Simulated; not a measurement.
# CH4ClSb, SMILES Cl[CH2][SbH2]: a short molecular-dynamics run

Program: an electronic-structure code through its Python package.

`md.py`:
```python
"""A short Born-Oppenheimer trajectory of CH4ClSb."""

import dft as az
from ase import Atoms
import numpy as np

atoms = Atoms(["Cl", "C", "Sb", "H", "H", "H", "H"], positions=[
    (-1.9154, -1.0414, 0.4295),
    (-0.5176, -0.4553, -0.4563),
    (1.0385, -0.0502, 0.9464),
    (-0.6739, 0.4838, -1.024),
    (-0.1858, -1.2512, -1.1786),
    (0.2804, 1.4428, 1.495),
    (2.0351, 0.8035, -0.2577),
])
geometry = az.Crystal.molecule_from_ase(atoms)

base = (
    geometry.calculation()
    .basis(gaussian="def2-SVP")
    .functional("blyp")
    .accuracy("medium")
    .md("nve", timestep=1.0, steps=40, temperature=200, initial_velocities="maxwell_boltzmann", seed=88)
)
frames = []
base.session().plan().execute(on_event=lambda e: frames.append(e["data"]) if e["event"] == "md_step" else None)
print("t (fs)   E_pot (eV)      E_kin (eV)   T (K)   d(0-1) (A)")
for f in frames[::1]:
    xyz = np.array(f["positions_ang"])
    print(f"{f['time_fs']:6.2f} {f['lagrangian_ev']:14.5f} {f['e_kin_ev']:10.5f} {f['temperature_k']:8.1f} {np.linalg.norm(xyz[0] - xyz[1]):9.4f}")
kept = np.array([f["conserved_ev"] for f in frames])
print(f"conserved energy moves by at most {1000 * np.ptp(kept):.3f} meV")
symbols = [site.symbol for site in geometry.cartesian_sites]
with open("last_frame.xyz", "w") as handle:
    handle.write(f"{len(symbols)}\nt = {frames[-1]['time_fs']} fs\n")
    handle.writelines("{:2s} {:10.5f} {:10.5f} {:10.5f}\n".format(s, *xyz) for s, xyz in zip(symbols, frames[-1]["positions_ang"]))
```

`python md.py` gives:
```text
t (fs)   E_pot (eV)      E_kin (eV)   T (K)   d(0-1) (A)
  0.00   -20154.39998    0.12926    200.0    1.7556
  1.00   -20154.39659    0.12633    195.5    1.7584
  2.00   -20154.39367    0.12381    191.6    1.7627
  3.00   -20154.39719    0.12735    197.0    1.7683
  4.00   -20154.40741    0.13723    212.3    1.7749
  5.00   -20154.41911    0.14849    229.8    1.7823
  6.00   -20154.42596    0.15534    240.4    1.7901
  7.00   -20154.42857    0.15867    245.5    1.7980
  8.00   -20154.43730    0.16786    259.7    1.8056
  9.00   -20154.45801    0.18782    290.6    1.8130
 10.00   -20154.48013    0.20902    323.4    1.8202
 11.00   -20154.49030    0.21920    339.2    1.8272
 12.00   -20154.48823    0.21774    336.9    1.8341
 13.00   -20154.48286    0.21278    329.2    1.8410
 14.00   -20154.48055    0.21033    325.4    1.8478
 15.00   -20154.47925    0.20849    322.6    1.8544
 16.00   -20154.47074    0.19958    308.8    1.8607
 17.00   -20154.44964    0.17896    276.9    1.8664
 18.00   -20154.42392    0.15449    239.0    1.8715
 19.00   -20154.41189    0.14295    221.2    1.8758
 20.00   -20154.42069    0.15081    233.3    1.8793
 21.00   -20154.43693    0.16607    256.9    1.8821
 22.00   -20154.44552    0.17465    270.2    1.8844
 23.00   -20154.44535    0.17503    270.8    1.8861
 24.00   -20154.44417    0.17419    269.5    1.8874
 25.00   -20154.44704    0.17685    273.6    1.8883
 26.00   -20154.45064    0.17984    278.3    1.8886
 27.00   -20154.44554    0.17428    269.7    1.8883
 28.00   -20154.42539    0.15462    239.2    1.8870
 29.00   -20154.39801    0.12849    198.8    1.8846
 30.00   -20154.38148    0.11239    173.9    1.8809
 31.00   -20154.38197    0.11197    173.3    1.8759
 32.00   -20154.38690    0.11620    179.8    1.8698
 33.00   -20154.38566    0.11531    178.4    1.8628
 34.00   -20154.38259    0.11296    174.8    1.8553
 35.00   -20154.38826    0.11887    183.9    1.8474
 36.00   -20154.40634    0.13643    211.1    1.8394
 37.00   -20154.42876    0.15789    244.3    1.8314
 38.00   -20154.44132    0.16994    262.9    1.8234
 39.00   -20154.43728    0.16655    257.7    1.8155
 40.00   -20154.42658    0.15687    242.7    1.8077
conserved energy moves by at most 2.438 meV
```

`last_frame.xyz`, as written:
```text
7
t = 40.0 fs
Cl   -2.02690   -1.04841    0.41823
C    -0.61896   -0.55021   -0.60024
Sb    1.08858   -0.03702    0.96268
H    -0.83412    0.31619   -1.19412
H    -0.33653   -1.36468   -1.29812
H    -0.09434    1.04096    1.65843
H     1.80092    1.27189    0.01319
```

The settings weren't tested for convergence. The trajectory is only some femtoseconds long, so its temperature is not equilibrated; where the script doesn't relax first, it starts from a rough generated geometry. def2 sets replace the cores of elements past krypton by effective core potentials. The temperature counts the internal degrees of freedom alone. With hydrogen a step over 0.5 fs is long. Run time: 75 s on 1 thread of Intel(R) Xeon(R) Platinum 8375C CPU @ 2.90GHz (Ice Lake) (shared host), peak memory 0.19 GiB.

(Lines on the test bed's own set-up are left out of the output.)
